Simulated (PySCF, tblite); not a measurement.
# C₂H₁₀AsNSi₃: geometry, infrared bands and NMR shifts

What infrared bands and NMR shifts should C₂H₁₀AsNSi₃ (`C#C[SiH2][AsH][SiH2]N[SiH3]`) show?

The runs use tblite 0.8.0 and PySCF 2.14.0, with density-fitted response routines of our own; the level of theory stands in each step. All values are computed, except where a source is named. Atoms count from 0, in the outputs and in this text.

## (1) The molecule as given

17 atoms, charge 0, multiplicity 1; geometry from: force field or distance geometry start.

Bonds of the start (Å): C0–C1 1.22, C1–Si2 1.78, Si2–As3 2.27, As3–Si4 2.30, Si4–N5 1.80, N5–Si6 1.79, C0–H7 1.08, Si2–H8 1.49, Si2–H9 1.50, As3–H10 1.59, Si4–H11 1.49, Si4–H12 1.47, N5–H13 1.04, Si6–H14 1.47, Si6–H15 1.45, Si6–H16 1.47.

## (2) Relaxing the molecule with GFN2-xTB

The job: settings as JSON, then the geometry in Å.

```
{"job": {"kind": "relax", "xc": "GFN2-xTB", "basis": "xTB"}, "charge": 0, "multiplicity": 1}
C     -2.979300     0.303800     1.806300
C     -2.865700     0.596000     0.628400
Si    -2.644100     0.998500    -1.088100
As    -0.730900     0.228600    -2.045100
Si     0.915200    -0.413800    -0.573000
N      1.441000     0.892800     0.540400
Si     3.009900     0.341800     1.203400
H     -3.095800     0.059400     2.853900
H     -2.892500     2.451000    -1.298200
H     -3.782400     0.357200    -1.815700
H     -1.087200    -1.004400    -2.975700
H      2.115500    -0.724200    -1.394400
H      0.619900    -1.649500     0.157200
H      1.667200     1.718400    -0.058400
H      2.813700    -0.978700     1.817000
H      3.918300     0.161500     0.085500
H      3.570400     1.323100     2.146500
```

Command:

```
$ OMP_NUM_THREADS=1 python probes_run.py task.json out
```

The driver reads the jobs from task.json and runs them one after another.

The log of the run:

```text
step      E/eV     max force
  0    -538.59452    3.790
  1    -538.69862    6.377
  2    -538.89021    2.789
  3    -539.01864    1.128
  4    -539.18120    0.681
  5    -539.29203    1.012
  6    -539.34882    0.825
  7    -539.40002    0.627
  8    -539.44079    0.614
  9    -539.48635    0.887
 10    -539.52515    0.560
 11    -539.54967    0.381
 12    -539.56712    0.370
 13    -539.58239    0.501
 14    -539.59631    0.360
 15    -539.60579    0.257
 16    -539.61366    0.241
 17    -539.62141    0.273
 18    -539.62873    0.281
 19    -539.63491    0.208
 20    -539.64010    0.190
 21    -539.64427    0.284
 22    -539.64847    0.212
 23    -539.65322    0.146
 24    -539.65699    0.163
 25    -539.66161    0.188
 26    -539.66536    0.155
 27    -539.66818    0.141
 28    -539.67083    0.118
 29    -539.67408    0.168
 30    -539.67785    0.179
 31    -539.68071    0.195
 32    -539.68304    0.122
 33    -539.68450    0.078
 34    -539.68628    0.093
 35    -539.68830    0.149
 36    -539.69155    0.180
 37    -539.69456    0.126
 38    -539.69686    0.102
 39    -539.69833    0.108
 40    -539.69992    0.142
 41    -539.70206    0.166
 42    -539.70444    0.141
 43    -539.70639    0.111
 44    -539.70784    0.080
 45    -539.70925    0.104
 46    -539.71117    0.137
 47    -539.71368    0.181
 48    -539.71608    0.152
 49    -539.71756    0.065
 50    -539.71833    0.064
 51    -539.71903    0.072
 52    -539.72008    0.103
 53    -539.72151    0.114
 54    -539.72301    0.104
 55    -539.72408    0.083
 56    -539.72473    0.072
 57    -539.72524    0.070
 58    -539.72594    0.090
 59    -539.72703    0.114
 60    -539.72852    0.122
 61    -539.72993    0.096
 62    -539.73078    0.084
 63    -539.73128    0.060
 64    -539.73175    0.071
 65    -539.73240    0.088
 66    -539.73338    0.100
 67    -539.73442    0.099
 68    -539.73511    0.055
 69    -539.73547    0.043
 70    -539.73574    0.046
 71    -539.73615    0.079
 72    -539.73681    0.102
 73    -539.73778    0.125
 74    -539.73892    0.141
 75    -539.73999    0.092
 76    -539.74082    0.070
 77    -539.74138    0.058
 78    -539.74175    0.048
 79    -539.74206    0.058
 80    -539.74248    0.070
 81    -539.74312    0.097
 82    -539.74387    0.102
 83    -539.74448    0.055
 84    -539.74489    0.045
 85    -539.74508    0.043
 86    -539.74537    0.060
 87    -539.74577    0.082
 88    -539.74626    0.085
 89    -539.74664    0.059
 90    -539.74684    0.030
 91    -539.74694    0.040
 92    -539.74705    0.048
 93    -539.74725    0.056
 94    -539.74760    0.064
 95    -539.74812    0.073
 96    -539.74853    0.049
 97    -539.74878    0.055
 98    -539.74895    0.044
 99    -539.74921    0.053
100    -539.74956    0.098
101    -539.75013    0.128
102    -539.75071    0.114
103    -539.75125    0.067
104    -539.75176    0.048
105    -539.75225    0.081
106    -539.75278    0.099
107    -539.75351    0.147
108    -539.75434    0.105
109    -539.75523    0.373
110    -539.75774    0.177
111    -539.76030    0.077
112    -539.76261    0.185
113    -539.76430    0.110
114    -539.76549    0.098
115    -539.76709    0.163
116    -539.76982    0.172
117    -539.77272    0.100
118    -539.77464    0.166
119    -539.77431    0.344
120    -539.77676    0.087
121    -539.77718    0.075
122    -539.77795    0.046
123    -539.77847    0.074
124    -539.77900    0.084
125    -539.77953    0.079
126    -539.77995    0.060
127    -539.78027    0.056
128    -539.78050    0.046
129    -539.78069    0.034
130    -539.78090    0.028
131    -539.78112    0.035
132    -539.78134    0.033
133    -539.78151    0.032
134    -539.78162    0.022
135    -539.78171    0.020
136    -539.78178    0.022
137    -539.78187    0.020
138    -539.78195    0.019
139    -539.78204    0.022
140    -539.78214    0.030
141    -539.78224    0.034
142    -539.78232    0.024
143    -539.78237    0.012
144    -539.78241    0.016
145    -539.78244    0.018
146    -539.78247    0.015
147    -539.78250    0.015
148    -539.78254    0.011
149    -539.78256    0.010
```

Relaxation path: (not every step is listed)

```csv
step,energy from step 0 (eV),largest force (eV/Å)
0,0.0000,3.7899
1,-0.1041,6.3767
2,-0.2957,2.7887
3,-0.4241,1.1282
4,-0.5867,0.6813
5,-0.6975,1.0119
6,-0.7543,0.8253
7,-0.8055,0.6272
8,-0.8463,0.6140
21,-1.0498,0.2845
34,-1.0918,0.0928
47,-1.1192,0.1813
60,-1.1340,0.1218
73,-1.1433,0.1245
86,-1.1508,0.0604
99,-1.1547,0.0535
112,-1.1681,0.1848
125,-1.1850,0.0790
138,-1.1874,0.0194
144,-1.1879,0.0160
145,-1.1879,0.0184
146,-1.1880,0.0149
147,-1.1880,0.0149
148,-1.1880,0.0114
149,-1.1880,0.0097
```

Close pairs (by a distance rule), those that changed most:

```csv
bond,before (Å),after (Å),change (Å)
C1–Si2,1.777,1.857,+0.080
As3–H10,1.585,1.509,-0.077
N5–Si6,1.790,1.728,-0.062
Si2–As3,2.274,2.335,+0.061
Si4–N5,1.795,1.736,-0.059
N5–H13,1.045,1.008,-0.036
C0–H7,1.082,1.053,-0.029
Si2–H9,1.495,1.473,-0.022
```

The next job starts from the end point, and lists it.

## (3) Vibrational analysis with GFN2-xTB

The job: settings as JSON, then the geometry in Å.

```
{"job": {"kind": "ir", "xc": "GFN2-xTB", "basis": "xTB"}, "charge": 0, "multiplicity": 1}
C     -2.069117     0.050623     1.741389
C     -2.186864     0.505610     0.634119
Si    -2.236161     1.165388    -1.100767
As    -0.620421     0.266401    -2.526607
Si     0.780369    -0.677684    -0.937494
N      1.285872     0.610188     0.111198
Si     2.559541     0.557017     1.278083
H     -1.993260    -0.338025     2.716983
H     -2.022342     2.621700    -0.958779
H     -3.609639     0.941317    -1.584568
H     -1.379431    -1.024505    -2.710585
H      2.013320    -1.196480    -1.545551
H      0.195916    -1.784475    -0.155460
H      0.576868     1.301326     0.302634
H      2.245706    -0.337533     2.398794
H      3.741296     0.068080     0.573666
H      2.711347     1.932543     1.753035
```

The log of the run:

```text
mode    cm-1     km/mol
  1      13.9      0.03
  2      33.1      0.11
  3      43.9      0.40
  4      68.6      0.33
  5      83.3      0.81
  6      98.6      0.31
  7     126.5      0.19
  8     180.3      2.99
  9     200.5      1.62
 10     255.5     16.69
 11     341.8      6.93
 12     353.9     41.71
 13     385.5     14.06
 14     390.7     53.44
 15     440.8     24.98
 16     546.6     21.15
 17     569.3     36.60
 18     572.9      1.49
 19     597.2     85.92
 20     610.2     42.85
 21     638.9     76.53
 22     664.7     81.32
 23     673.3     68.15
 24     685.5     34.21
 25     693.6    293.80
 26     727.1    157.75
 27     731.4    398.02
 28     759.3    241.72
 29     780.9    291.25
 30     799.1     63.55
 31     809.0    210.67
 32     830.9    549.47
 33     978.5    277.96
 34    1204.8    298.42
 35    1853.0    641.90
 36    2113.4    168.42
 37    2121.5    510.98
 38    2157.3    374.52
 39    2189.0    233.10
 40    2197.6      8.05
 41    2208.3    405.30
 42    2254.1    281.96
 43    2282.0    325.98
 44    3346.8      0.61
 45    3451.2      2.01
```

Which atoms move in the most intense modes:

```csv
cm⁻¹,km/mol,atoms
731,398.0,"Si4 14 %, H8 12 %, H10 12 %, N5 12 %"
831,549.5,"H11 24 %, H12 24 %, H14 13 %, H15 13 %"
1205,298.4,"H13 76 %, N5 22 %"
1853,641.9,H10 98 %
2122,511.0,"H12 76 %, H8 17 %"
2157,374.5,H9 95 %
2208,405.3,H14 93 %
2282,326.0,H15 94 %
```

## (4) Nuclear shieldings: PBE0/pcSseg-1

Same as in step 3 but for these lines:

```diff
@@ -1,2 +1,2 @@
-{"job": {"kind": "ir", "xc": "GFN2-xTB", "basis": "xTB"}, "charge": 0, "multiplicity": 1}
+{"job": {"kind": "nmr", "xc": "PBE0", "basis": "pcSseg-1"}, "charge": 0, "multiplicity": 1}
 C     -2.069117     0.050623     1.741389
```

Method: GIAO PBE0/pcSseg-1 NMR shielding, non-relativistic, gas phase.

The log of the run:

```text
coarse grid: 66768 points
cycle   1  E = -3240.1565784003  dE = -3.772e-01  |g| = 8.479e-01  |ddm| = 3.965e+00
cycle   2  E = -3240.1094397650  dE =  4.714e-02  |g| = 8.335e-01  |ddm| = 1.229e+00
cycle   3  E = -3240.2251019901  dE = -1.157e-01  |g| = 2.190e-01  |ddm| = 8.629e-01
cycle   4  E = -3240.2351115340  dE = -1.001e-02  |g| = 5.799e-02  |ddm| = 2.122e-01
cycle   5  E = -3240.2355967814  dE = -4.852e-04  |g| = 3.239e-02  |ddm| = 6.541e-02
cycle   6  E = -3240.2358650512  dE = -2.683e-04  |g| = 5.531e-03  |ddm| = 2.461e-02
cycle   7  E = -3240.2358720994  dE = -7.048e-06  |g| = 1.246e-03  |ddm| = 6.927e-03
final grid: 135984 points
cycle   8  E = -3240.2358500931  dE =  9.088e-08  |g| = 1.607e-03  |ddm| = 5.021e-03
cycle   9  E = -3240.2358496618  dE =  4.313e-07  |g| = 2.235e-03  |ddm| = 5.125e-03
cycle  10  E = -3240.2358508213  dE = -1.159e-06  |g| = 3.377e-04  |ddm| = 2.600e-03
cycle  11  E = -3240.2358508508  dE = -2.946e-08  |g| = 1.052e-04  |ddm| = 3.419e-04
cycle  12  E = -3240.2358508534  dE = -2.580e-09  |g| = 4.751e-06  |ddm| = 7.637e-05
cycle  13  E = -3240.2358508534  dE = -1.182e-11  |g| = 3.270e-06  |ddm| = 9.656e-06
converged SCF energy = -3240.2358508534

GIAO shielding tensors (ppm)
atom      isotropic    diamagn.    paramagn.     s11        s22        s33       span
  0 C       78.167     259.708    -181.540     -3.994     -0.009    238.505    242.500
  1 C      101.651     265.416    -163.764      5.300     11.008    288.646    283.347
  2 Si     422.855     880.406    -457.551    379.236    429.903    459.425     80.189
  3 As    2047.355    2882.345    -834.990   1891.636   2006.388   2244.041    352.405
  4 Si     374.610     881.726    -507.116    344.536    349.498    429.795     85.260
  5 N      260.553     329.285     -68.732    242.488    253.827    285.344     42.856
  6 Si     404.137     880.386    -476.248    358.990    382.549    470.873    111.883
  7 H       29.411      33.275      -3.864     23.884     25.230     39.118     15.234
  8 H       26.930      28.306      -1.377     22.784     25.135     32.871     10.087
  9 H       26.738      26.717       0.022     22.294     24.833     33.089     10.795
 10 H       30.149      30.681      -0.532     22.877     23.792     43.777     20.900
 11 H       26.424      30.346      -3.923     22.504     25.061     31.705      9.201
 12 H       26.065      31.917      -5.853     22.748     24.280     31.165      8.417
 13 H       32.176      37.857      -5.681     21.742     32.568     42.218     20.475
 14 H       26.987      30.141      -3.155     22.863     25.475     32.621      9.758
 15 H       27.018      29.264      -2.246     23.190     25.554     32.311      9.121
 16 H       26.944      29.156      -2.212     23.136     25.058     32.637      9.502
```

Run time: 82 s. Hardware: 1 thread of Arm Neoverse N1, shared host; peak memory 0.97 GiB.

Shifts follow as δ = σ(reference) − σ, with reference shieldings (ppm) from runs at the same level and on the same kind of geometry: 1H TMS 31.72, 13C TMS 186.9, 29Si TMS 349.2, 15N NH3 267.7, 75As AsH3 1989. The references are single molecules in the gas phase, so shifts against H2O, NH3, PH3, H3PO4 or CFCl3 are not on the usual liquid scales and can be off by tens of ppm. Shifts against hydride references such as AlH4− lie on their own scale. Atoms listed in one row are averaged.

```csv
atoms,environment,σ (ppm),δ (ppm)
C0,terminal alkyne carbon,78.2,108.8
C1,alkyne carbon,101.7,85.3
"H11, H12","hydrogen on a silicon bonded to As, N",26.24,5.47
"H8, H9","hydrogen on a silicon bonded to C, As",26.83,4.88
"H14, H15, H16",hydrogen on a silicon bonded to N,26.98,4.73
H7,hydrogen on a terminal alkyne carbon,29.41,2.31
H10,hydrogen on an arsenic bonded to 2 Si,30.15,1.57
H13,hydrogen on a nitrogen bonded to 2 Si,32.18,-0.46
Si4,"silicon bonded to As, N, 2 H",374.6,-25.5
Si6,"silicon bonded to N, 3 H",404.1,-55.0
Si2,"silicon bonded to C, As, 2 H",422.9,-73.7
As3,"arsenic bonded to 2 Si, H",2047,-59
N5,"nitrogen bonded to 2 Si, H",260.6,7.2
```

Charges from the same density, by scheme (e):

```csv
atoms,Mulliken,IAO,Hirshfeld,ESP fit
C0,-0.17,-0.19,-0.07,-0.25
C1,-0.22,-0.33,-0.16,-0.27
Si2,0.60,0.55,0.28,0.42
As3,-0.58,-0.15,0.00,-0.31
Si4,0.76,0.70,0.30,0.58
N5,-0.85,-0.93,-0.33,-0.73
Si6,0.63,0.76,0.35,0.50
```

Mayer bond orders: C0–C1 2.55, C1–Si2 0.91, Si2–As3 0.91, As3–Si4 0.89, Si4–N5 0.93, N5–Si6 0.96.

## (5) Results

| quantity | value |
| --- | --- |
| strongest single infrared mode (GFN2-xTB) | 1853 cm⁻¹, 642 km/mol |
| zero-point energy (GFN2-xTB) | 61.6 kcal/mol |
| 13C shifts against TMS (PBE0/pcSseg-1) | 108.8, 85.3 ppm |
| 1H shifts against TMS (PBE0/pcSseg-1, means over atoms taken as alike) | 5.47, 4.88, 4.73, 2.31, 1.57, -0.46 ppm |
| 29Si shifts against TMS (PBE0/pcSseg-1) | -25.5, -55.0, -73.7 ppm |
| 75As shifts against AsH3 (PBE0/pcSseg-1) | -59 ppm |
| 15N shifts against NH3 (PBE0/pcSseg-1) | 7.2 ppm |

In words: The optimisation took 149 steps and gained 1.188 eV; among the close pairs (by a distance rule), C1–Si2 changed most, from 1.777 to 1.857 Å. All 45 modes are real, so the xTB geometry is a minimum. The strongest single mode, at 1853 cm⁻¹, moves mainly H10. Unscaled tight-binding wavenumbers are off by several per cent, some by more. Its intensities can rank the bands wrongly. At PBE0/pcSseg-1: The widest tensor belongs to As3: span 352 ppm, with a paramagnetic part of -835 ppm. Spin-orbit coupling is left out, which matters for shieldings and couplings at and beside the heavy atoms.
